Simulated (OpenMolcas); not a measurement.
# CH5BFNO (SMILES COB(N)F): a chain of runs

Aim: a single-point energy (HF/ANO-R0), then the energy (CASSCF(2,2)/ANO-R1), then an energy scan (CASPT2(2,2)/ANO-R1), then the energy along one coordinate (SC-NEVPT2(2,2)/ANO-R1), then an energy scan (MC-PDFT[tPBE](2,2)/ANO-R1) of CH5BFNO. 

The calculation is run with OpenMolcas 26.06.

**1. The molecule**

The species is CH5BFNO (10 atoms), meant as a singlet with charge 0. As SMILES, `COB(N)F`. The shape is that of a PBE0-D4/def2-TZVP optimisation. This is one conformer, not always the lowest.

Bond lengths: C1–O2 1.405 Å, O2–B3 1.359 Å, B3–N4 1.405 Å, B3–F5 1.338 Å, C1–H6 1.096 Å, C1–H7 1.096 Å, C1–H8 1.090 Å, N4–H9 1.003 Å, N4–H10 1.004 Å. Some angles: C1–O2–B3 120.8°, O2–B3–N4 125.0°, O2–B3–F5 116.2°, N4–B3–F5 118.8°, O2–C1–H6 111.5°, O2–C1–H7 111.5°, O2–C1–H8 108.0°, B3–N4–H9 124.2°, B3–N4–H10 121.4°, H6–C1–H7 109.0°.

**2. A single-point energy at HF/ANO-R0 (sfX2C) (run 1)**

File input.xyz:

```xyz
10

C     -1.333500     0.263000    -0.477800
O     -0.091800     0.111300    -1.118500
B      1.035100    -0.141800    -0.402100
N      1.089100    -0.275300     0.995100
F      2.166400    -0.269400    -1.105200
H     -1.324800     1.107400     0.220800
H     -1.619300    -0.645300     0.064900
H     -2.085400     0.457300    -1.242600
H      0.293200    -0.194900     1.599400
H      1.953900    -0.463200     1.468800
```

File step1.input:

```
* CH5BFNO Hartree-Fock
>>> EXPORT MOLCAS_PRINT=2

&GATEWAY
 Coord = input.xyz
 Basis = ANO-R0
 Group = NoSym

&SEWARD

&SCF
 PrOrbitals = 0

&LOCALISATION
 Occupied
 Freeze
 Pipek-Mezey

&LOCALISATION
 FileOrb = $Project.LocOrb
 Virtual
 Pipek-Mezey
```

On the command line:

```console
$ export MOLCAS_MEM=1860
$ pymolcas step1.input > step1.log
```

The program printed:

```text
--- Start Module: gateway ---
[...]
--- Stop Module: gateway /rc=_RC_ALL_IS_WELL_ ---
[...]
      Basis functions           30
[...]
       Convergence after  11 Iterations
[...]
::    Total SCF energy                               -293.8232577771
[...]
      Total spin, S                                     0.0000000000
[...]
      Total electronic charge=   40.000000
      Total            charge=   -0.000000
[...]
      Dipole Moment (debye):
      Origin of the operator (angstrom)=    0.6169   -0.0692   -0.4281
                   X= -7.3588E-01               Y= -5.4818E-02               Z=  2.0072E+00           Total=  2.1386E+00
      Quadrupole Moment (debye*angstrom):
[...]
--- Start Module: localisation ---
[...]
--- Stop Module: localisation /rc=_RC_ALL_IS_WELL_ ---
--- Start Module: localisation ---
[...]
--- Stop Module: localisation /rc=_RC_ALL_IS_WELL_ ---
[...]
```

Run time: 2.8 s. Hardware: 1 thread of Arm Neoverse V2, shared host; peak memory 0.38 GiB.

**3. A single-point energy at CASSCF(2,2)/ANO-R1 (sfX2C, RICD fitting) (run 2)**

input.xyz is that of step 2.

File step2.inp:

```
* CH5BFNO CASSCF
>>> EXPORT MOLCAS_PRINT=2

&GATEWAY
  COORD = input.xyz
  BASIS = ANO-R0
  GROUP = NoSym

&SEWARD

&RASSCF
  FILEORB = $CurrDir/step1.LocOrb
  ALTER = 1
  1 9 20
  SPIN = 1
  NACTEL = 2 0 0
  INACTIVE = 19
  RAS2 = 2
  ORBLISTING = Nothing
>>> COPY $Project.RunFile RUNFIL1
>>> COPY $Project.RasOrb INPORB

&GATEWAY
  COORD = input.xyz
  BASIS = ANO-R1
  GROUP = NoSym
  RICD

&SEWARD
>>> COPY $Project.RunFile RUNFIL2

&EXPBAS

&RASSCF
  FILEORB = $Project.ExpOrb
  SPIN = 1
  NACTEL = 2 0 0
  INACTIVE = 19
  RAS2 = 2
  ORBLISTING = Nothing
```

On the command line:

```console
$ export MOLCAS_MEM=1860
$ pymolcas step2.inp > step2.log
```

The program printed:

```text
--- Start Module: gateway ---
[...]
      Basis functions           30
[...]
      Number of active orbitals                  2
[...]
      Spin quantum number                      0.0
[...]
      Active orbitals                            2
[...]
      Number of CSFs                             3
[...]
      Number of root(s) required                 1
[...]
      Convergence after 13 iterations
[...]
      printout of CI-coefficients larger than  0.05 for root  1
      energy=    -293.834176
      conf/sym  11     Coeff  Weight
             1  20   0.99554 0.99111
             3  02  -0.09429 0.00889
      Natural orbitals and occupation numbers for root  1
      sym 1:   1.982218   0.017782
      ************************************************************************************************************************
      *                                                    Final results                                                     *
[...]
::    RASSCF root number  1 Total energy:   -293.83417576
[...]
      Basis functions           95
[...]
      Convergence after 13 iterations
[...]
      Natural orbitals and occupation numbers for root  1
      sym 1:   1.982137   0.017863
      ************************************************************************************************************************
      *                                                    Final results                                                     *
[...]
::    RASSCF root number  1 Total energy:   -294.67826237
[...]
      Total electronic charge=   40.000000
      Total            charge=   -0.000000
[...]
      Dipole Moment (debye):
      Origin of the operator (angstrom)=    0.6169   -0.0692   -0.4281
                   X= -1.8992E+00               Y=  4.0935E-02               Z=  3.0536E+00           Total=  3.5962E+00
      Quadrupole Moment (debye*angstrom):
[...]
```

Run time: 9.3 s. Hardware: 1 thread of Arm Neoverse V2, shared host; peak memory 0.38 GiB.

**4. The energy along one coordinate at CASPT2(2,2)/ANO-R1 (sfX2C, RICD fitting, ipea shift 0.25 Eh, pt2 variant SS) (run 3)**

File step3.inp:

```
* CH5BFNO CASPT2
>>> COPY $CurrDir/step2.RasOrb $Project.RasOrb
>>> ForEach K in (1, 2, 3, 4, 5, 6, 7, 8, 9)

&GATEWAY
 Coord=$CurrDir/point$K.xyz
 Basis=ANO-R1
 Group=NoSym
 RICD

&SEWARD

&RASSCF
 FileOrb=$Project.RasOrb
 Spin=1
 Nactel=2 0 0
 Inactive=19
 Ras2=2
 OrbListing=Nothing

&CASPT2
 Imaginary=0.2
 Frozen=5
>>> EndDo
```

On the command line:

```console
$ export MOLCAS_MEM=1860
$ pymolcas step3.inp > step3.log
```

The program printed:

```text
[...]
      Basis functions           95
[...]
      Number of active orbitals                  2
[...]
      Spin quantum number                      0.0
[...]
      Active orbitals                            2
[...]
      Number of CSFs                             3
[...]
      Number of root(s) required                 1
[...]
      Convergence after  9 iterations
[...]
      printout of CI-coefficients larger than  0.05 for root  1
      energy=    -294.667464
      conf/sym  11     Coeff  Weight
             1  20   0.99689 0.99380
             3  02  -0.07877 0.00620
      Natural orbitals and occupation numbers for root  1
      sym 1:   1.987591   0.012409
      ************************************************************************************************************************
      *                                                    Final results                                                     *
[...]
::    RASSCF root number  1 Total energy:   -294.66746360
[...]
::    CASPT2 Root  1     Total energy:   -295.43668339
[...]
      Convergence after  9 iterations
[...]
      Natural orbitals and occupation numbers for root  1
      sym 1:   1.982134   0.017866
      ************************************************************************************************************************
      *                                                    Final results                                                     *
[...]
      Convergence after 10 iterations
[...]
      Convergence after 10 iterations
[...]
      Convergence after  9 iterations
[...]
::    RASSCF root number  1 Total energy:   -294.52930100
[...]
::    CASPT2 Root  1     Total energy:   -295.29121609
[...]
      Convergence after  9 iterations
[...]
::    RASSCF root number  1 Total energy:   -294.51944892
[...]
      Reference weight:           0.82738
[...]
::    CASPT2 Root  1     Total energy:   -295.27899924
[...]
```

Run time: 62 s. Hardware: 1 thread of Arm Neoverse V2, shared host; peak memory 0.084 GiB.

The scan, from its lowest point:

| H6–C1 (Å) | energy (kJ/mol) |
| --- | --- |
| 0.986 | 27.1 |
| 1.096 | 0.0 |
| 1.206 | 13.1 |
| 1.370 | 67.0 |
| 1.589 | 156.7 |
| 1.863 | 257.9 |
| 2.192 | 345.2 |
| 2.630 | 409.0 |
| 3.288 | 441.1 |

**5. An energy scan at SC-NEVPT2(2,2)/ANO-R1 (sfX2C, RICD fitting, pt2 variant SC-NEVPT2) (run 4)**

File step4.input:

```
>>> COPY $CurrDir/step2.RasOrb $Project.RasOrb
>>> ForEach K in (1, 2, 3, 4, 5, 6, 7, 8, 9)

&GATEWAY
  Coord
  $CurrDir/point$K.xyz
  Basis
  ANO-R1
  Group
  NoSym
  RICD

&SEWARD

&RASSCF
  FileOrb
  $Project.RasOrb
  Spin
  1
  Nactel
  2 0 0
  Inactive
  19
  Ras2
  2
  OrbListing
  Nothing

&CASPT2
  SC-NEVPT2
  Frozen
  5
>>> EndDo
```

On the command line:

```console
$ export MOLCAS_MEM=1860
$ pymolcas step4.input > step4.log
```

The program printed:

```text
--- Start Module: gateway ---
[...]
      Basis functions           95
[...]
      Number of active orbitals                  2
[...]
      Spin quantum number                      0.0
[...]
      Active orbitals                            2
[...]
      Number of CSFs                             3
[...]
      Number of root(s) required                 1
[...]
      Convergence after  9 iterations
[...]
      printout of CI-coefficients larger than  0.05 for root  1
      energy=    -294.667464
      conf/sym  11     Coeff  Weight
             1  20   0.99689 0.99380
             3  02  -0.07877 0.00620
      Natural orbitals and occupation numbers for root  1
      sym 1:   1.987591   0.012409
      ************************************************************************************************************************
      *                                                    Final results                                                     *
[...]
::    RASSCF root number  1 Total energy:   -294.66746360
[...]
::    SC-NEVPT2 Root  1     Total energy:   -295.43307244
[...]
      Convergence after  9 iterations
[...]
      Natural orbitals and occupation numbers for root  1
      sym 1:   1.982134   0.017866
      ************************************************************************************************************************
      *                                                    Final results                                                     *
[...]
      Convergence after 10 iterations
[...]
      Convergence after 10 iterations
[...]
      Convergence after  9 iterations
[...]
::    RASSCF root number  1 Total energy:   -294.52930100
[...]
::    SC-NEVPT2 Root  1     Total energy:   -295.28776160
[...]
      Convergence after  9 iterations
[...]
::    RASSCF root number  1 Total energy:   -294.51944892
[...]
::    SC-NEVPT2 Root  1     Total energy:   -295.27586872
[...]
```

Wall time 57 s (1 thread of Arm Neoverse V2, shared host); peak memory 0.084 GiB.

The scan, from its lowest point:

| H6–C1 (Å) | energy (kJ/mol) |
| --- | --- |
| 0.986 | 27.9 |
| 1.096 | 0.0 |
| 1.206 | 12.4 |
| 1.370 | 65.6 |
| 1.589 | 155.0 |
| 1.863 | 256.8 |
| 2.192 | 345.1 |
| 2.630 | 409.4 |
| 3.288 | 440.6 |

**6. An energy scan at MC-PDFT[tPBE](2,2)/ANO-R1 (sfX2C, RICD fitting) (run 5)**

File step5.inp:

```
>>> COPY $CurrDir/step2.RasOrb $Project.RasOrb
>>> ForEach K in (1, 2, 3, 4, 5, 6, 7, 8, 9)

&GATEWAY
  COORD=$CurrDir/point$K.xyz
  BASIS=ANO-R1
  GROUP=NoSym
  RICD

&SEWARD

&RASSCF
  FILEORB=$Project.RasOrb
  SPIN=1
  NACTEL=2 0 0
  INACTIVE=19
  RAS2=2
  ORBLISTING=Nothing

&MCPDFT
  KSDFT=T:PBE
>>> EndDo
```

On the command line:

```console
$ export MOLCAS_MEM=1860
$ pymolcas step5.inp > step5.log
```

The program printed:

```text
--- Start Module: gateway ---
[...]
      Basis functions           95
[...]
      Number of active orbitals                  2
[...]
      Spin quantum number                      0.0
[...]
      Active orbitals                            2
[...]
      Number of CSFs                             3
[...]
      Number of root(s) required                 1
[...]
      Convergence after  9 iterations
[...]
      printout of CI-coefficients larger than  0.05 for root  1
      energy=    -294.667464
      conf/sym  11     Coeff  Weight
             1  20   0.99689 0.99380
             3  02  -0.07877 0.00620
      Natural orbitals and occupation numbers for root  1
      sym 1:   1.987591   0.012409
      ************************************************************************************************************************
      *                                                    Final results                                                     *
[...]
::    RASSCF root number  1 Total energy:   -294.66746360
[...]
::    MCPDFT root number  1 Total energy:   -295.82707067
[...]
      Convergence after  9 iterations
[...]
      Natural orbitals and occupation numbers for root  1
      sym 1:   1.982134   0.017866
      ************************************************************************************************************************
      *                                                    Final results                                                     *
[...]
      Convergence after 10 iterations
[...]
      Convergence after 10 iterations
[...]
      Convergence after  9 iterations
[...]
::    RASSCF root number  1 Total energy:   -294.52930100
[...]
::    MCPDFT root number  1 Total energy:   -295.67372183
[...]
      Convergence after  9 iterations
[...]
::    RASSCF root number  1 Total energy:   -294.51944892
[...]
::    MCPDFT root number  1 Total energy:   -295.66039915
[...]
```

Wall time 68 s (1 thread of Arm Neoverse V2, shared host); peak memory 0.084 GiB.

The scan, from its lowest point:

| H6–C1 (Å) | energy (kJ/mol) |
| --- | --- |
| 0.986 | 27.4 |
| 1.096 | 0.0 |
| 1.206 | 12.4 |
| 1.370 | 65.5 |
| 1.589 | 155.6 |
| 1.863 | 260.7 |
| 2.192 | 356.3 |
| 2.630 | 430.0 |
| 3.288 | 465.0 |

**7. Results**

```
                                                   quantity          value
                             run 1, HF/ANO-R0: total energy  -293.82326 Eh
                            run 1, HF/ANO-R0: dipole moment         2.14 D
                              run 1, HF/ANO-R0: HOMO energy      -11.61 eV
                              run 1, HF/ANO-R0: LUMO energy        4.83 eV
                            run 1, HF/ANO-R0: HOMO–LUMO gap       16.44 eV
                    run 2, CASSCF(2,2)/ANO-R1: total energy  -294.67826 Eh
  run 2, CASSCF(2,2)/ANO-R1: dipole moment (CASSCF density)         3.60 D
       run 3, CASPT2(2,2)/ANO-R1: lowest energy of the scan  -295.44701 Eh
    run 4, SC-NEVPT2(2,2)/ANO-R1: lowest energy of the scan  -295.44369 Eh
run 5, MC-PDFT[tPBE](2,2)/ANO-R1: lowest energy of the scan  -295.83749 Eh
```
